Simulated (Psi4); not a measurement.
# wB97M-V/aug-cc-pVDZ run of CuNH2 (SMILES [NH2][Cu])

What is the vertical ionisation energy of CuNH2 at wB97M-V/aug-cc-pVDZ? Input form: a QCSchema input.

The results are computed with Psi4 1.11.

3 further runs of the same task are left out: 2 that didn't finish, 1 set aside as unsound or not needed.

## 1. The system as given

The species is CuNH2 (4 atoms), meant as a singlet with charge 0. As SMILES, `[NH2][Cu]`. The shape is that of a PBE0-D4/def2-TZVP optimisation.

Bond lengths: N1–Cu2 1.830 Å, N1–H3 1.019 Å, N1–H4 1.019 Å. Angles: Cu2–N1–H3 107.0°, Cu2–N1–H4 107.0°, H3–N1–H4 104.5°.

## 2. The energy at wB97M-V/aug-cc-pVDZ

The input, cuh2n.json:

```json
{
 "schema_name": "qcschema_input",
 "schema_version": 1,
 "molecule": {
  "schema_name": "qcschema_molecule",
  "schema_version": 2,
  "symbols": ["N", "Cu", "H", "H"],
  "geometry": [-0.52402105, 0.47413228, 0.22204282, 2.61462507, -0.5699414, 1.23323527, -1.62969981, -1.09887574, 0.1048798, -0.3560244, 1.08073437, -1.59851933],
  "molecular_charge": 0,
  "molecular_multiplicity": 1,
  "fix_symmetry": "c1",
  "fix_com": true,
  "fix_orientation": true
 },
 "driver": "energy",
 "model": {
  "method": "wb97m-v",
  "basis": "aug-cc-pVDZ"
 },
 "keywords": {
  "puream": true,
  "e_convergence": 1e-09,
  "d_convergence": 1e-08,
  "scf_type": "pk",
  "dft_radial_points": 99,
  "dft_spherical_points": 590
 }
}
```

The run is started by

```
$ psi4 --qcschema cuh2n.json -n 1 --memory 1600MB
```

stdout:

```text
[...]
  Running in c1 symmetry.
[...]
  Nuclear repulsion =   79.397725370565055
[...]
  Multiplicity = 1
[...]
  Nalpha       = 19
  Nbeta        = 19
[...]
    Number of basis functions: 100
[...]
   @RKS iter   1: -1693.38876370593425   -3.21328e-02   4.04512e-02 ADIIS/DIIS
[...]
   @RKS iter  17: -1696.38868866242501   -9.09495e-12   5.43789e-09 DIIS
[...]
    Orbital Energies [Eh]
    ---------------------
    Doubly Occupied:
       1A   -323.550626     2A    -39.066269     3A    -34.166574
       4A    -34.166443     5A    -34.165817     6A    -14.471165
       7A     -4.457533     8A     -2.925828     9A     -2.918679
      10A     -2.917224    11A     -0.908507    12A     -0.531643
      13A     -0.456024    14A     -0.407522    15A     -0.388561
      16A     -0.387600    17A     -0.387570    18A     -0.349740
      19A     -0.309548
[...]
  @RKS Final Energy: -1696.38868866242501
   => Energetics <=
    Nuclear Repulsion Energy =             79.3977253705650554
    One-Electron Energy =               -2521.3834801392063127
    Two-Electron Energy =                 804.1701452260992937
    DFT Exchange-Correlation Energy =     -58.7320201580947128
    Empirical Dispersion Energy =           0.0000000000000000
    VV10 Nonlocal Energy =                  0.1589410382113567
    Total Energy =                      -1696.3886886624250110
[...]
 Multipole Moments:
 ------------------------------------------------------------------------------------
     Multipole            Electronic (a.u.)      Nuclear  (a.u.)        Total (a.u.)
 ------------------------------------------------------------------------------------
 L = 1.  Multiply by 2.5417464519 to convert [e a0] to [Debye]
 Dipole X            :        -68.9889981           70.1702555            1.1812573
 Dipole Y            :         12.6167023          -13.2275160           -0.6108137
 Dipole Z            :        -35.7226575           35.8244830            0.1018256
 Magnitude           :                                                    1.3337281
[...]
```

The result, in JSON:

```text
{
 "driver": "energy",
 "model": {
  "method": "wb97m-v",
  "basis": "aug-cc-pVDZ"
 },
 "success": true,
 "return_result": -1696.388688662425,
 "properties": {
  "calcinfo_nbasis": 100,
  "calcinfo_nmo": 100,
  "calcinfo_nalpha": 19,
  "calcinfo_nbeta": 19,
  "calcinfo_natom": 4,
  "nuclear_repulsion_energy": 79.39772537056506,
  "return_energy": -1696.388688662425,
  "scf_one_electron_energy": -2521.3834801392063,
  "scf_two_electron_energy": 804.1701452260993,
  "scf_vv10_energy": 0.15894103821135666,
  "scf_xc_energy": -58.73202015809471,
  "scf_dipole_moment": [1.181257337264725, -0.6108136905031714, 0.10182557509768486],
  "scf_total_energy": -1696.388688662425,
  "scf_iterations": 17
 }
}
```

Run time: 5.3 min. Hardware: 1 thread of Intel Xeon Platinum 8259CL at 2.50GHz (Skylake/Cascade Lake), shared host; peak memory 1.8 GiB.

## 3. The doublet cation

The input, cuh2n.json:

```json
{
 "schema_name": "qcschema_input",
 "schema_version": 1,
 "molecule": {
  "schema_name": "qcschema_molecule",
  "schema_version": 2,
  "symbols": ["N", "Cu", "H", "H"],
  "geometry": [-0.52402105, 0.47413228, 0.22204282, 2.61462507, -0.5699414, 1.23323527, -1.62969981, -1.09887574, 0.1048798, -0.3560244, 1.08073437, -1.59851933],
  "molecular_charge": 1,
  "molecular_multiplicity": 2,
  "fix_symmetry": "c1"
 },
 "driver": "energy",
 "model": {
  "method": "wb97m-v",
  "basis": "aug-cc-pVDZ"
 },
 "keywords": {
  "reference": "uks",
  "puream": true,
  "e_convergence": 1e-09,
  "d_convergence": 1e-08,
  "scf_type": "pk",
  "dft_radial_points": 99,
  "dft_spherical_points": 590,
  "maxiter": 200
 }
}
```

The run is started by

```
$ psi4 --qcschema cuh2n.json -n 1 --memory 1600MB
```

stdout:

```text
[...]
  Running in c1 symmetry.
[...]
  Nuclear repulsion =   79.397725370565055
[...]
  Multiplicity = 2
[...]
  Nalpha       = 19
  Nbeta        = 18
[...]
    Number of basis functions: 100
[...]
   @UKS iter   1: -1693.14012099429124    2.16511e-01   4.02727e-02 DIIS/ADIIS
[...]
   @UKS iter  21: -1696.08072955160605   -4.54747e-12   5.88345e-09 DIIS
[...]
   @S^2 Observed:                7.589660528E-01
[...]
    Orbital Energies [Eh]
    ---------------------
    Alpha Occupied:
       1A   -323.831436     2A    -39.345995     3A    -34.450431
       4A    -34.444574     5A    -34.442573     6A    -14.812234
       7A     -4.742019     8A     -3.216823     9A     -3.203406
      10A     -3.198005    11A     -1.238058    12A     -0.841941
      13A     -0.766565    14A     -0.723877    15A     -0.672060
      16A     -0.670368    17A     -0.667624    18A     -0.653433
      19A     -0.631200
    Alpha Virtual:
      20A     -0.235966    21A     -0.137629    22A     -0.135254
      23A     -0.123504    24A     -0.077505    25A     -0.074331
[...]
  @UKS Final Energy: -1696.08072955160605
   => Energetics <=
    Nuclear Repulsion Energy =             79.3977253705650554
    One-Electron Energy =               -2510.4681012076907791
    Two-Electron Energy =                 793.4615548007250254
    DFT Exchange-Correlation Energy =     -58.6284105972458605
    Empirical Dispersion Energy =           0.0000000000000000
    VV10 Nonlocal Energy =                  0.1565020820403036
    Total Energy =                      -1696.0807295516060549
[...]
 Multipole Moments:
 ------------------------------------------------------------------------------------
     Multipole            Electronic (a.u.)      Nuclear  (a.u.)        Total (a.u.)
 ------------------------------------------------------------------------------------
 L = 1.  Multiply by 2.5417464519 to convert [e a0] to [Debye]
 Dipole X            :          4.4858340           -4.5308784           -0.0450445
 Dipole Y            :         -1.2050864            0.8489829           -0.3561035
 Dipole Z            :          1.8126083           -2.3019292           -0.4893208
 Magnitude           :                                                    0.6068555
[...]
```

The result, in JSON:

```text
{
 "driver": "energy",
 "model": {
  "method": "wb97m-v",
  "basis": "aug-cc-pVDZ"
 },
 "success": true,
 "return_result": -1696.080729551606,
 "properties": {
  "calcinfo_nbasis": 100,
  "calcinfo_nmo": 100,
  "calcinfo_nalpha": 19,
  "calcinfo_nbeta": 18,
  "calcinfo_natom": 4,
  "nuclear_repulsion_energy": 79.39772537056506,
  "return_energy": -1696.080729551606,
  "scf_one_electron_energy": -2510.468101207691,
  "scf_two_electron_energy": 793.461554800725,
  "scf_vv10_energy": 0.15650208204030355,
  "scf_xc_energy": -58.62841059724586,
  "scf_dipole_moment": [-0.045044484400262874, -0.3561035162628339, -0.48932082127009147],
  "scf_total_energy": -1696.080729551606,
  "scf_iterations": 21
 }
}
```

It took 7 min on 1 thread of Intel Xeon Platinum 8259CL at 2.50GHz (Skylake/Cascade Lake), shared host; peak memory 1.8 GiB.

## 4. What came out

At wB97M-V/aug-cc-pVDZ:

```
                                          quantity           value
                       singlet CuNH2: total energy  -1696.38869 Eh
                      singlet CuNH2: dipole moment          3.39 D
                        singlet CuNH2: HOMO energy        -8.42 eV
                        singlet CuNH2: LUMO energy        -0.80 eV
                      singlet CuNH2: HOMO–LUMO gap         7.63 eV
                      doublet cation: total energy  -1696.08073 Eh
doublet cation: HOMO energy (highest over α and β)       -17.04 eV
 doublet cation: LUMO energy (lowest over α and β)        -8.48 eV
                              doublet cation: ⟨S²⟩           0.759
vertical ionisation energy (to the doublet cation)        8.380 eV
```

What this shows: The vertical ionisation energy comes to 8.38 eV (809 kJ/mol). −ε(HOMO) before ionisation, 8.42 eV, is 0.04 eV above this ionisation energy.
